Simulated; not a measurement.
# ScGeSe: one candidate of a structure search

Where does this trial cell of ScGeSe go when cell and atoms are let free?

Method: DFT PBE, scalar-relativistic, plane waves, PAW.

## Step 1: The starting structure

Symmetry: P4/mmm, No. 123, tetragonal system. The conventional cell has a = 3.630 Å, b = 3.630 Å, c = 3.661 Å, α = 90.00°, β = 90.00°, γ = 90.00°. Around Sc (site symmetry 4/mmm) lie 2 Se at 1.83 Å. Around Ge (site symmetry 4/mmm) lie 4 Se at 2.57 Å. Se (site symmetry 4/mmm) has 2 Sc at 1.83 Å and 4 Ge at 2.57 Å as nearest neighbours.

As a file:

```xyz
3
Lattice="3.6302 0.0000 0.0000 0.0000 3.6302 0.0000 0.0000 0.0000 3.6607" Properties=species:S:1:pos:R:3 pbc="T T T"
Sc    1.8151    1.8151    1.8304
Ge    0.0000    0.0000    0.0000
Se    1.8151    1.8151    0.0000
```

Recipe of the guess: random cell by space group and Wyckoff sites (P4/mmm, No. 123). The dimensions are guesses.

## Step 2: Probe: one point on a coarse mesh

input.yaml

```yaml
crystal:
  lattice:
    - [3.6302292, 0.0, 0.0]
    - [0.0, 3.6302292, 0.0]
    - [0.0, 0.0, 3.66070773]
  atoms:
    - { symbol: Sc, position: [0.5, 0.5, 0.5] }
    - { symbol: Ge, position: [0.0, 0.0, 0.0] }
    - { symbol: Se, position: [0.5, 0.5, 0.0] }
basis:
  ecutwfc: 420
kpoints:
  mp_grid: { grid: [6, 6, 6] }
hamiltonian:
  xc: pbe
scf:
  occupations: { method: gaussian, width: 0.1 }
  lower_state_search: "off"
output:
  forces: true
  stress: true
  eigenvalues: true
```

Command:

```bash
$ dft run input.yaml --threads 1 --pin off --max-ram 2560MiB --backend cpu --events-out ev --progress --plain --runs-dir out
```

The program printed, shortened:

```text
[...]
SCF converged after 9 iterations
Free energy (F): -11888.933932 eV
[...]
E sigma→0 (E₀):  -11888.930155 eV
Entropy (-TS):   -0.007555 eV (-2.518 meV/atom)
Fermi energy:    14.969134 eV
[...]
--- Forces (eV/Å), atoms counted from 1 ---
  atom   1  Sc     0.00000000     0.00000000     0.00000000
  atom   2  Ge    -0.00000000     0.00000000     0.00000000
  atom   3  Se     0.00000000     0.00000000     0.00000000
[...]
--- Stress (GPa, compression-positive) ---
       19.000241       0.000000       0.000000
        0.000000      19.000241       0.000000
        0.000000       0.000000     258.955270
  P = ⅓ Tr σ = 98.9853 GPa (989.853 kbar)
--- Band table (eV; the first three rows and the last of 40) ---
  k-point 0: bands = ["-35.6381", "-34.8740", "-34.8740", "-34.6633", "-34.6597", "-33.1152", "-14.4786", "-12.1203", "-12.1203", "-10.0046", "-9.9943", "-9.8660", "-9.8660", "-9.8652", "-2.0002", "7.0862", "9.8452", "9.8452", "13.6006", "14.1019", "15.4730", "15.4730", "17.0307", [...]
[...]
```

Run time: 4.5 s. Hardware: 1 thread of Intel Xeon Platinum 8259CL at 2.50GHz (Skylake/Cascade Lake), shared host; peak memory 0.43 GiB.

From the probe: pressure 99.0 GPa, largest force 0.00 eV/Å, gap on this mesh none (metal). A cheap, loose relaxation comes first.

## Step 3: Rough relaxation on the coarse mesh

Changes to input.yaml since step 2:

```diff
@@ -22 +22,6 @@
   eigenvalues: true
+relax:
+  adjacent_minimum: "off"
+  f_tol: 0.04
+  max_steps: 70
+  cell: { stress_tol: 0.4 }
```

Command:

```bash
$ dft run input.yaml --threads 1 --pin off --max-ram 2560MiB --backend cpu --events-out ev --progress --plain --runs-dir out
```

The program printed:

```text
Warning: RAYON_NUM_THREADS=1 ignored (pool sized by the plan → 1); use --threads N
Engine: dft, x86_64-unknown-linux-gnu
Pseudopotentials: kind: paw
Pseudopotential: Sc, paw, valence charge 11, recommended cutoff 420 eV (normal), Sc.paw
Pseudopotential: Ge, paw, valence charge 14, recommended cutoff 420 eV (normal), Ge.paw
Pseudopotential: Se, paw, valence charge 16, recommended cutoff 420 eV (normal), Se.paw
Functional definition: PBE
  parameter kappa = 0.804
  parameter beta = 0.06672455060314922
  exchange = pbe_x(kappa = kappa, mu = beta*pi^2/3)
  correlation = pbe_c(beta = beta)
Crystal: 3 atoms, lattice volume = 48.243 Å³
Basis set: ecut = 420 eV, 933 PW (Γ), exchange–correlation on 50×50×50 points (8 copies of the dense FFT grid, shifted against one another)
Bands: 25, of which v1, the nominal top of the filled ones, is band 21 counted from 1 (20 counted from 0)
Symmetry: 16 space group operations
Space group: P4/mmm (ITA 123), of the structure as read, at distance tolerance 3.6e-5 Å
k-points: 40 of 216
Non-local potential: Sc, projectors of the file, l = 0: 3, l = 1: 2, l = 2: 3, l = 3: 1
Non-local potential: Ge, projectors of the file, l = 0: 2, l = 1: 2, l = 2: 3, l = 3: 1
Non-local potential: Se, projectors of the file, l = 0: 2, l = 1: 2, l = 2: 3, l = 3: 1
PAW form: soft (Blöchl's): semilocal exchange-correlation on the pseudo side does not see the compensation charge
PAW one-centre angular grid: Sc, 590 points (default); XC on 64 Gauss nodes
PAW one-centre angular grid: Ge, 590 points (default); XC on 64 Gauss nodes
PAW one-centre angular grid: Se, 590 points (default); XC on 64 Gauss nodes
Initial density: superposition of atomic densities (neutral atoms: chi_scale 0, normalization atom), corrected by the library's trained network
Initial wavefunctions: pseudopotential atomic-orbital guess
Functional: x = pbe(κ = 0.804, μ = 0.2195149727645171), c = pbe(β = 0.06672455060314922)
SCF iter   1: F=—  HF=-11889.065003 eV  |F-HF|=—  |Δ(HF+E_count)|=         —  Δρ=2.16e-2  dr2=4.38e-1  ethr=1.77e-3  ⟨swp⟩=5.5  Hψ=4119  notcnv=0
preconditioner: auto → Kerker (q_TF=auto, 2.655 Å⁻¹)  [metal: Δε(μ)=0.010 eV  Ē_g=18.845 eV  σ=0.100 eV  W_gap=0.06  n_scr=18 (ndim 8)  ℏωp=27.8 eV  f_vac=0.000  D(μ)=1.50/eV (n_scr^D=6)]
SCF iter   2: F=—  HF=-11888.971131 eV  |F-HF|=—  |Δ(HF+E_count)|=   9.39e-2  Δρ=1.14e-2  dr2=1.07e-1  ethr=1.07e-3  ⟨swp⟩=2.1  Hψ=1518  notcnv=0  defer=13
SCF iter   3: F=—  HF=-11888.940879 eV  |F-HF|=—  |Δ(HF+E_count)|=   3.03e-2  Δρ=4.41e-3  dr2=2.16e-2  ethr=2.60e-4  ⟨swp⟩=2.1  Hψ=1379  notcnv=0  defer=13
SCF iter   4: F=—  HF=-11888.934338 eV  |F-HF|=—  |Δ(HF+E_count)|=   6.54e-3  Δρ=1.57e-3  dr2=1.80e-3  ethr=5.26e-5  ⟨swp⟩=2.1  Hψ=1418  notcnv=0  defer=13
SCF iter   5: F=—  HF=-11888.933971 eV  |F-HF|=—  |Δ(HF+E_count)|=   3.68e-4  Δρ=7.39e-4  dr2=3.61e-4  ethr=4.38e-6  ⟨swp⟩=2.0  Hψ=1658  notcnv=0  defer=13
SCF iter   6: F=—  HF=-11888.933834 eV  |F-HF|=—  |Δ(HF+E_count)|=   1.37e-4  Δρ=2.78e-4  dr2=3.47e-5  ethr=8.81e-7  ⟨swp⟩=2.0  Hψ=1434  notcnv=0  defer=13
SCF iter   7: F=—  HF=-11888.933933 eV  |F-HF|=—  |Δ(HF+E_count)|=   9.91e-5  Δρ=1.08e-4  dr2=4.57e-6  ethr=8.47e-8  ⟨swp⟩=2.0  Hψ=1796  notcnv=0  defer=14
SCF iter   8: F=—  HF=-11888.933932 eV  |F-HF|=—  |Δ(HF+E_count)|=   3.87e-7  Δρ=2.77e-5  dr2=3.93e-7  ethr=1.11e-8  ⟨swp⟩=2.0  Hψ=1805  notcnv=0  defer=14
SCF iter   9: F=-11888.933932 eV  HF=-11888.933932 eV  |F-HF|=8.71e-9  |Δ(HF+E_count)|=   1.14e-7  Δρ=6.38e-6  dr2=2.34e-8  ethr=2.44e-10  ⟨swp⟩=6.6  Hψ=4573  notcnv=0
SCF 1 converged in 9 iterations: F = -11888.933932 eV  dr2 = 2.34e-8
relax step   1: F+E_penalty+E_count = -11888.93393244 eV  Δ(F+E_penalty+E_count) = +0.000e0 eV  max|allowed force component| = 0.000e0 eV/Å  Δτ_max = 0.0000 Å  P = +98.985 GPa  Ω = 48.243 Å³  (9 SCF iters, dr2 threshold 1.00e-7 eV, accepted)
Crystal: 3 atoms, lattice volume = 51.006 Å³
Basis set: ecut = 420 eV, 981 PW (Γ), exchange–correlation on 50×50×50 points (8 copies of the dense FFT grid, shifted against one another)
Initial density: handed on by an earlier stage of this run
Initial wavefunctions: those handed on with the density
iter 1 solved again at ethr=6.31e-4 eV; its pass at ethr=3.10e-3 eV (dr2=2.59e-1 eV) is discarded
SCF iter   1: F=—  HF=-11892.374980 eV  |F-HF|=—  |Δ(HF+E_count)|=         —  Δρ=1.68e-2  dr2=2.59e-1  ethr=6.31e-4  ⟨swp⟩=1.0  Hψ=5159  notcnv=0
preconditioner: auto → Kerker (q_TF=auto, 2.631 Å⁻¹)  [metal: Δε(μ)=0.015 eV  Ē_g=8.615 eV  σ=0.100 eV  W_gap=0.09  n_scr=18 (ndim 8)  ℏωp=18.7 eV  f_vac=0.000  D(μ)=2.38/eV (n_scr^D=18)]
SCF iter   2: F=—  HF=-11892.333927 eV  |F-HF|=—  |Δ(HF+E_count)|=   4.11e-2  Δρ=5.78e-3  dr2=2.98e-2  ethr=6.31e-4  ⟨swp⟩=2.5  Hψ=1332  notcnv=0
SCF iter   3: F=—  HF=-11892.327896 eV  |F-HF|=—  |Δ(HF+E_count)|=   6.03e-3  Δρ=1.87e-3  dr2=1.23e-3  ethr=7.26e-5  ⟨swp⟩=2.0  Hψ=1320  notcnv=0
SCF iter   4: F=—  HF=-11892.327839 eV  |F-HF|=—  |Δ(HF+E_count)|=   5.74e-5  Δρ=5.77e-4  dr2=1.34e-4  ethr=3.00e-6  ⟨swp⟩=2.0  Hψ=1832  notcnv=0
SCF iter   5: F=—  HF=-11892.327854 eV  |F-HF|=—  |Δ(HF+E_count)|=   1.50e-5  Δρ=2.69e-4  dr2=3.56e-5  ethr=3.26e-7  ⟨swp⟩=2.0  Hψ=1784  notcnv=0
SCF iter   6: F=—  HF=-11892.327858 eV  |F-HF|=—  |Δ(HF+E_count)|=   4.85e-6  Δρ=6.51e-5  dr2=2.43e-6  ethr=8.67e-8  ⟨swp⟩=2.3  Hψ=1474  notcnv=0
SCF iter   7: F=—  HF=-11892.327859 eV  |F-HF|=—  |Δ(HF+E_count)|=   8.79e-8  Δρ=2.40e-5  dr2=4.36e-7  ethr=7.32e-10  ⟨swp⟩=6.8  Hψ=4795  notcnv=0
SCF iter   8: F=-11892.327858 eV  HF=-11892.327858 eV  |F-HF|=6.66e-8  |Δ(HF+E_count)|=   1.85e-7  Δρ=1.04e-5  dr2=7.39e-8  ethr=7.32e-10  ⟨swp⟩=5.0  Hψ=4155  notcnv=0
SCF 2 converged in 8 iterations: F = -11892.327858 eV  dr2 = 7.39e-8
relax step   2: F+E_penalty+E_count = -11892.32785833 eV  Δ(F+E_penalty+E_count) = -3.394e0 eV  max|allowed force component| = 4.109e-31 eV/Å  Δτ_max = 0.0000 Å  P = +78.173 GPa  Ω = 51.006 Å³  energy of the carried Pulay correction = -1.433e-3 eV  (8 SCF iters, dr2 threshold 3.00e-7 eV, accepted)
Crystal: 3 atoms, lattice volume = 53.887 Å³
Basis set: ecut = 420 eV, 1037 PW (Γ), exchange–correlation on 50×50×50 points (8 copies of the dense FFT grid, shifted against one another)
iter 1 solved again at ethr=5.31e-4 eV; its pass at ethr=3.10e-3 eV (dr2=2.18e-1 eV) is discarded
SCF iter   1: F=—  HF=-11895.049305 eV  |F-HF|=—  |Δ(HF+E_count)|=         —  Δρ=1.45e-2  dr2=2.18e-1  ethr=5.31e-4  ⟨swp⟩=1.9  Hψ=5415  notcnv=0
preconditioner: auto → Kerker (q_TF=auto, 2.607 Å⁻¹)  [metal: Δε(μ)=0.064 eV  Ē_g=8.451 eV  σ=0.100 eV  W_gap=0.34  n_scr=18 (ndim 8)  ℏωp=18.2 eV  f_vac=0.000  D(μ)=1.55/eV (n_scr^D=6)]
SCF iter   2: F=—  HF=-11895.011270 eV  |F-HF|=—  |Δ(HF+E_count)|=   3.80e-2  Δρ=5.10e-3  dr2=2.92e-2  ethr=5.31e-4  ⟨swp⟩=2.5  Hψ=1319  notcnv=0
SCF iter   3: F=—  HF=-11895.004786 eV  |F-HF|=—  |Δ(HF+E_count)|=   6.48e-3  Δρ=1.52e-3  dr2=9.30e-4  ethr=7.13e-5  ⟨swp⟩=2.0  Hψ=1498  notcnv=0
SCF iter   4: F=—  HF=-11895.004706 eV  |F-HF|=—  |Δ(HF+E_count)|=   7.95e-5  Δρ=4.48e-4  dr2=7.92e-5  ethr=2.27e-6  ⟨swp⟩=2.0  Hψ=1832  notcnv=0
SCF iter   5: F=—  HF=-11895.004699 eV  |F-HF|=—  |Δ(HF+E_count)|=   7.80e-6  Δρ=1.95e-4  dr2=2.07e-5  ethr=1.93e-7  ⟨swp⟩=2.0  Hψ=1790  notcnv=0
SCF iter   6: F=—  HF=-11895.004702 eV  |F-HF|=—  |Δ(HF+E_count)|=   3.44e-6  Δρ=6.31e-5  dr2=3.17e-6  ethr=5.05e-8  ⟨swp⟩=2.4  Hψ=1479  notcnv=0
SCF iter   7: F=-11895.004702 eV  HF=-11895.004702 eV  |F-HF|=2.34e-7  |Δ(HF+E_count)|=   3.24e-7  Δρ=1.90e-5  dr2=1.76e-7  ethr=7.32e-10  ⟨swp⟩=4.2  Hψ=5113  notcnv=0
SCF 3 converged in 7 iterations: F = -11895.004702 eV  dr2 = 1.76e-7
relax step   3: F+E_penalty+E_count = -11895.00470156 eV  Δ(F+E_penalty+E_count) = -2.677e0 eV  max|allowed force component| = 5.154e-29 eV/Å  Δτ_max = 0.0000 Å  P = +60.729 GPa  Ω = 53.887 Å³  energy of the carried Pulay correction = -2.856e-3 eV  (7 SCF iters, dr2 threshold 3.00e-7 eV, accepted)
[... from here on, the SCF cycles and remarks between the steps are left out ...]
relax step   4: F+E_penalty+E_count = -11896.99157519 eV  Δ(F+E_penalty+E_count) = -1.987e0 eV  max|allowed force component| = 8.776e-30 eV/Å  Δτ_max = 0.0000 Å  P = +43.655 GPa  Ω = 57.104 Å³  energy of the carried Pulay correction = -4.341e-3 eV  (8 SCF iters, dr2 threshold 3.00e-7 eV, accepted)
relax step   5: F+E_penalty+E_count = -11898.38728660 eV  Δ(F+E_penalty+E_count) = -1.396e0 eV  max|allowed force component| = 8.776e-30 eV/Å  Δτ_max = 0.0000 Å  P = +29.040 GPa  Ω = 60.886 Å³  energy of the carried Pulay correction = -5.944e-3 eV  (8 SCF iters, dr2 threshold 3.00e-7 eV, accepted)
relax step   6: F+E_penalty+E_count = -11899.35219014 eV  Δ(F+E_penalty+E_count) = -9.649e-1 eV  max|allowed force component| = 4.437e-30 eV/Å  Δτ_max = 0.0000 Å  P = +15.183 GPa  Ω = 66.720 Å³  energy of the carried Pulay correction = -8.048e-3 eV  (8 SCF iters, dr2 threshold 3.00e-7 eV, accepted)
relax step   7: F+E_penalty+E_count = -11899.78209837 eV  Δ(F+E_penalty+E_count) = -4.299e-1 eV  max|allowed force component| = 1.685e-29 eV/Å  Δτ_max = 0.0000 Å  P = +5.077 GPa  Ω = 71.579 Å³  energy of the carried Pulay correction = -9.750e-3 eV  (8 SCF iters, dr2 threshold 3.00e-7 eV, accepted)
relax step   8: F+E_penalty+E_count = -11899.84768890 eV  Δ(F+E_penalty+E_count) = -6.559e-2 eV  max|allowed force component| = 1.709e-29 eV/Å  Δτ_max = 0.0000 Å  P = -0.145 GPa  Ω = 74.258 Å³  energy of the carried Pulay correction = -1.068e-2 eV  (8 SCF iters, dr2 threshold 3.00e-7 eV, accepted)
relax step   9: F+E_penalty+E_count = -11900.17747414 eV  Δ(F+E_penalty+E_count) = -3.298e-1 eV  max|allowed force component| = 1.709e-29 eV/Å  Δτ_max = 0.0000 Å  P = +5.230 GPa  Ω = 74.258 Å³  stress off target by 1.21e1 GPa  SCF on the basis re-selected at this cell (its energy is not comparable with the rows above)  (9 SCF iters)
relax step  10: F+E_penalty+E_count = -11900.28542785 eV  Δ(F+E_penalty+E_count) = -1.080e-1 eV  max|allowed force component| = 4.454e-30 eV/Å  Δτ_max = 0.0000 Å  P = +2.141 GPa  Ω = 76.830 Å³  energy of the carried Pulay correction = -3.619e-4 eV  (7 SCF iters, dr2 threshold 3.00e-7 eV, accepted)
relax step  11: F+E_penalty+E_count = -11900.30974787 eV  Δ(F+E_penalty+E_count) = -2.432e-2 eV  max|allowed force component| = 8.480e-30 eV/Å  Δτ_max = 0.0000 Å  P = +0.029 GPa  Ω = 79.142 Å³  energy of the carried Pulay correction = -7.742e-4 eV  (7 SCF iters, dr2 threshold 3.00e-7 eV, accepted)
iter 1 solved again at ethr=1.29e-7 eV; its pass at ethr=3.10e-3 eV (dr2=5.28e-5 eV) is discarded
SCF iter   1: F=—  HF=-11900.298784 eV  |F-HF|=—  |Δ(HF+E_count)|=         —  Δρ=1.12e-3  dr2=3.31e-5  ethr=1.29e-7  ⟨swp⟩=3.0  Hψ=6121  notcnv=0
preconditioner: auto → Kerker (q_TF=auto, 2.445 Å⁻¹)  [metal: Δε(μ)=0.027 eV  Ē_g=6.753 eV  σ=0.100 eV  W_gap=0.15  n_scr=18 (ndim 8)  ℏωp=15.0 eV  f_vac=0.000  D(μ)=2.42/eV (n_scr^D=18)]
SCF iter   2: F=—  HF=-11900.307722 eV  |F-HF|=—  |Δ(HF+E_count)|=   8.94e-3  Δρ=5.65e-4  dr2=5.95e-6  ethr=8.07e-8  ⟨swp⟩=2.0  Hψ=1238  notcnv=0
SCF iter   3: F=—  HF=-11900.310243 eV  |F-HF|=—  |Δ(HF+E_count)|=   2.52e-3  Δρ=1.27e-4  dr2=1.13e-6  ethr=1.45e-8  ⟨swp⟩=2.0  Hψ=1230  notcnv=0
SCF iter   4: F=—  HF=-11900.310356 eV  |F-HF|=—  |Δ(HF+E_count)|=   1.13e-4  Δρ=3.52e-5  dr2=2.92e-7  ethr=2.75e-9  ⟨swp⟩=2.0  Hψ=1108  notcnv=0
SCF iter   5: F=—  HF=-11900.310365 eV  |F-HF|=—  |Δ(HF+E_count)|=   8.50e-6  Δρ=5.94e-6  dr2=8.29e-8  ethr=7.12e-10  ⟨swp⟩=2.0  Hψ=1061  notcnv=0
SCF iter   6: F=—  HF=-11900.310365 eV  |F-HF|=—  |Δ(HF+E_count)|=   1.06e-9  Δρ=3.64e-6  dr2=3.00e-8  ethr=2.02e-10  ⟨swp⟩=2.4  Hψ=1706  notcnv=0
SCF iter   7: F=-11900.310365 eV  HF=-11900.310365 eV  |F-HF|=1.20e-10  |Δ(HF+E_count)|=   6.27e-9  Δρ=7.37e-7  dr2=9.31e-10  ethr=4.68e-12  ⟨swp⟩=3.0  Hψ=3833  notcnv=0
the search or the solves at the SCF's close seem to have found levels that the self-consistency loop had missed (the run counts 1). By its estimate they hold under 1e-12 electrons; where the run keeps them, the occupations were computed again with them
SCF 12 converged in 7 iterations: F = -11900.310365 eV  dr2 = 9.31e-10
relax step  12: F+E_penalty+E_count = -11900.31036472 eV  Δ(F+E_penalty+E_count) = -6.169e-4 eV  max|allowed force component| = 1.716e-29 eV/Å  Δτ_max = 0.0000 Å  P = +0.018 GPa  Ω = 79.142 Å³  stress off target by 3.12e-2 GPa  SCF on the basis re-selected at this cell (its energy is not comparable with the rows above)  (7 SCF iters)
basis re-selected at this cell: Δ(F+E_penalty+E_count) = -6.169e-4 eV, ΔP = -0.011 GPa vs the last step (what re-selecting the basis moved, of the pressure what is left beyond the Pulay correction that the steps carried, after the strain that the cell walked since its last selection, with what the two solves' SCF thresholds leave and, on support functions, any second-order correction that the steps lacked; it is no measure of the basis error at this ecutwfc). This SCF's stress stands 3.12e-2 GPa from its target on what of the cell is left free (relax.cell.stress_tol is 4.00e-1 GPa) and its largest allowed force component is 1.72e-29 eV/Å (relax.f_tol is 4.00e-2 eV/Å): within both
SCF converged after 7 iterations
Free energy (F): -11900.310365 eV
Harris-Foulkes:  -11900.310365 eV  (|F-HF|=1.20e-10)
Internal energy: -11900.298283 eV  (E = F + TS)
E sigma→0 (E₀):  -11900.304324 eV
Entropy (-TS):   -0.012081 eV (-4.027 meV/atom)
Fermi energy:    8.309987 eV
--- Per-component energies (eV) ---
  E_band       = -743.074034
  E_kinetic    = 488.184533
  E_local      = -6285.975610  (includes V_loc(G=0)·N_el)
  E_nonlocal   = -99.224657
  E_hartree    = 2822.038207
  E_xc         = -283.495205
  E_vxc        = -290.859295  (∫ρ·V_xc dr)
  E_paw        = -4880.787674  (= ΣΔE_a)
  E_vpaw       = -199.276049  (= ΣTr[D̂ρ^β])
  E_aug_tail   = -0.000213  (compensation charges beyond the density's cutoff)
  E_ewald      = -3661.037665
  E_smearing   = -0.012081  (= −TS)
  E_closure    = 0.000000  (closes the sum)
  Σ components = -11900.310365   (vs F -11900.310365, Δ=0.00e0)
--- Forces (eV/Å), atoms counted from 1 ---
  atom   1  Sc     0.00000000     0.00000000     0.00000000
  atom   2  Ge    -0.00000000     0.00000000     0.00000000
  atom   3  Se    -0.00000000    -0.00000000     0.00000000
  max |Σ_I F_I| component: 2.43e-29 eV/Å
--- Stress (GPa, compression-positive) ---
        0.031213       0.000000       0.000000
        0.000000       0.031213       0.000000
        0.000000       0.000000      -0.008967
  P = ⅓ Tr σ = 0.0178 GPa (0.178 kbar)
--- Band table (eV; the first three rows and the last of 40) ---
  k-point 0: bands = ["-42.2870", "-40.2220", "-40.2197", "-40.1540", "-40.1540", "-40.1436", "-20.9331", "-20.9331", "-20.8565", "-16.7482", "-16.7461", "-16.6472", "-16.6472", "-16.6241", "-6.5173", "1.4441", "3.7828", "4.4094", "4.4094", "7.1273", "8.1945", "9.1987", "9.1987", "9.7546", "9.8598"]
  k-point 1: bands = ["-42.2864", "-40.2220", "-40.2197", "-40.1540", "-40.1540", "-40.1444", "-20.9330", "-20.9330", "-20.8584", "-16.7482", "-16.7461", "-16.6472", "-16.6472", "-16.6240", "-6.4567", "1.5028", "3.2891", "4.3560", "4.3560", "7.0544", "8.2414", "9.4138", "9.4138", "9.7618", "9.8657"]
  k-point 2: bands = ["-42.2853", "-40.2220", "-40.2197", "-40.1540", "-40.1540", "-40.1459", "-20.9327", "-20.9327", "-20.8621", "-16.7482", "-16.7461", "-16.6472", "-16.6472", "-16.6239", "-6.3302", "1.6311", "2.5342", "4.2559", "4.2559", "6.5257", "8.3430", "9.8777", "9.9076", "9.9076", "10.9880"]
  k-point 39: bands = ["-42.2819", "-40.2221", "-40.2191", "-40.1541", "-40.1541", "-40.1465", "-20.9562", "-20.9562", "-20.8581", "-16.7585", "-16.7366", "-16.6487", "-16.6487", "-16.6175", "-5.1916", "0.6170", "2.1367", "2.1367", "3.4554", "6.7802", "9.5023", "9.5023", "9.8561", "9.8561", "10.1607"]
--- Relaxed structure (10 steps of the walk, 10 accepted, 2 SCFs on fresh bases) ---
  F+E_penalty+E_count = -11900.31036472 eV   max|allowed force component| = 1.716e-29 eV/Å   (the final SCF, on the basis selected at the relaxed cell)
  cell:  # Å, volume = 79.1420 Å³
    - [3.9423333001655445, 6.7219951243903334e-34, 0.0]
    - [6.7219951243903334e-34, 3.9423333001655445, 0.0]
    - [0.0, 0.0, 5.09213876206776]
  atoms:
    - { symbol: Sc, position: [0.5, 0.5, 0.5] }
    - { symbol: Ge, position: [-4.250266316801919e-35, -7.085441203889556e-36, 0.0] }
    - { symbol: Se, position: [0.5, 0.5, 0.0] }
```

It took 61 s on 1 thread of Intel Xeon Platinum 8259CL at 2.50GHz (Skylake/Cascade Lake), shared host; peak memory 0.47 GiB.

Step by step:

```csv
step,energy from step 1 (eV/cell),largest force component (eV/Å),pressure (GPa),volume (Å³)
1,0.0000,0.0000,98.99,48.24
2,-3.3939,0.0000,78.17,51.01
3,-6.0708,0.0000,60.73,53.89
4,-8.0576,0.0000,43.66,57.10
5,-9.4534,0.0000,29.04,60.89
6,-10.4183,0.0000,15.18,66.72
7,-10.8482,0.0000,5.08,71.58
8,-10.9138,0.0000,-0.14,74.26
9,-11.2435,0.0000,5.23,74.26
10,-11.3515,0.0000,2.14,76.83
11,-11.3758,0.0000,0.03,79.14
12,-11.3764,0.0000,0.02,79.14
```

Step 1 is the start. Steps 9, 12 each repeat the geometry before them on a plane-wave basis chosen anew, so the energy can jump there without any move.

|  | before | after | change |
| --- | --- | --- | --- |
| a (Å) | 3.630 | 3.942 | +8.6 % |
| b (Å) | 3.630 | 3.942 | +8.6 % |
| c (Å) | 3.661 | 5.092 | +39.1 % |
| volume (Å³/atom) | 16.08 | 26.38 | +64.0 % |
| shortest distance (Å) | 1.830 | 2.546 | +39.1 % |
| space group (0.01 Å) | P4/mmm | P4/mmm | same |

The run keeps the 16 symmetry operations of the start, so it could not have lowered the symmetry.

(Part 1 of 2 ends here.)
